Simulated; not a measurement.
# Ga2BiAs: the cost of one run

Method: DFT PBE, scalar-relativistic, plane waves, PAW.

## 1. The structure to begin with

The structure is tetragonal, space group P4/nmm (No. 129). The conventional cell has a = 4.419 Å, b = 4.419 Å, c = 11.230 Å, α = 90.00°, β = 90.00°, γ = 90.00°. Ga (site symmetry -4m2) has 4 Ga at 3.12 Å and 4 Bi at 3.46 Å as nearest neighbours. Around Ga (site symmetry 4mm) lie 4 As at 2.85 Å. Bi (site symmetry 4mm) has 8 Ga at 3.33 to 3.46 Å and 4 As at 3.68 Å as nearest neighbours. 

As a file:

```
CELL_PARAMETERS angstrom
4.41874 0.00000 0.00000
0.00000 4.41874 0.00000
0.00000 0.00000 11.22982
ATOMIC_POSITIONS crystal
Ga 0.00000 0.00000 0.00000
Ga 0.50000 0.50000 0.00000
Ga 0.00000 0.50000 0.33914
Ga 0.50000 0.00000 0.66086
Bi 0.50000 0.00000 0.23757
Bi 0.00000 0.50000 0.76243
As 0.00000 0.00000 0.50000
As 0.50000 0.50000 0.50000
```

This is candidate A: YCuAs2 type (P4/nmm, No. 129).

(A quick probe on a coarse mesh, which set the mesh and smearing, is not shown.)

## 3. A loose first relaxation (candidate A)

The input, input.yaml:

```yaml
crystal:
  lattice:
    - [4.4187353246, 0.0, 0.0]
    - [0.0, 4.4187353246, 0.0]
    - [0.0, 0.0, 11.2298157773]
  atoms:
    - { symbol: Ga, position: [0.0, 0.0, 0.0] }
    - { symbol: Ga, position: [0.5, 0.5, 0.0] }
    - { symbol: Ga, position: [0.0, 0.5, 0.33914] }
    - { symbol: Ga, position: [0.5, 0.0, 0.66086] }
    - { symbol: Bi, position: [0.5, 0.0, 0.23757] }
    - { symbol: Bi, position: [0.0, 0.5, 0.76243] }
    - { symbol: As, position: [0.0, 0.0, 0.5] }
    - { symbol: As, position: [0.5, 0.5, 0.5] }
basis:
  ecutwfc: 420
kpoints:
  mp_grid: { grid: [4, 4, 2] }
hamiltonian:
  xc: pbe
scf:
  occupations: { method: gaussian, width: 0.1 }
  lower_state_search: "off"
output:
  forces: true
  stress: true
  eigenvalues: true
relax:
  adjacent_minimum: "off"
  f_tol: 0.04
  max_steps: 70
  cell: { stress_tol: 0.4 }
```

Command:

```
$ dft run input.yaml --threads 1 --pin off --max-ram 2560MiB --backend cpu --events-out ev --progress --plain --runs-dir out
```

Q: Estimate wall time and peak memory on 1 thread of Arm Neoverse V1, shared host.

About 2 min, with a peak of 0.54 GiB.
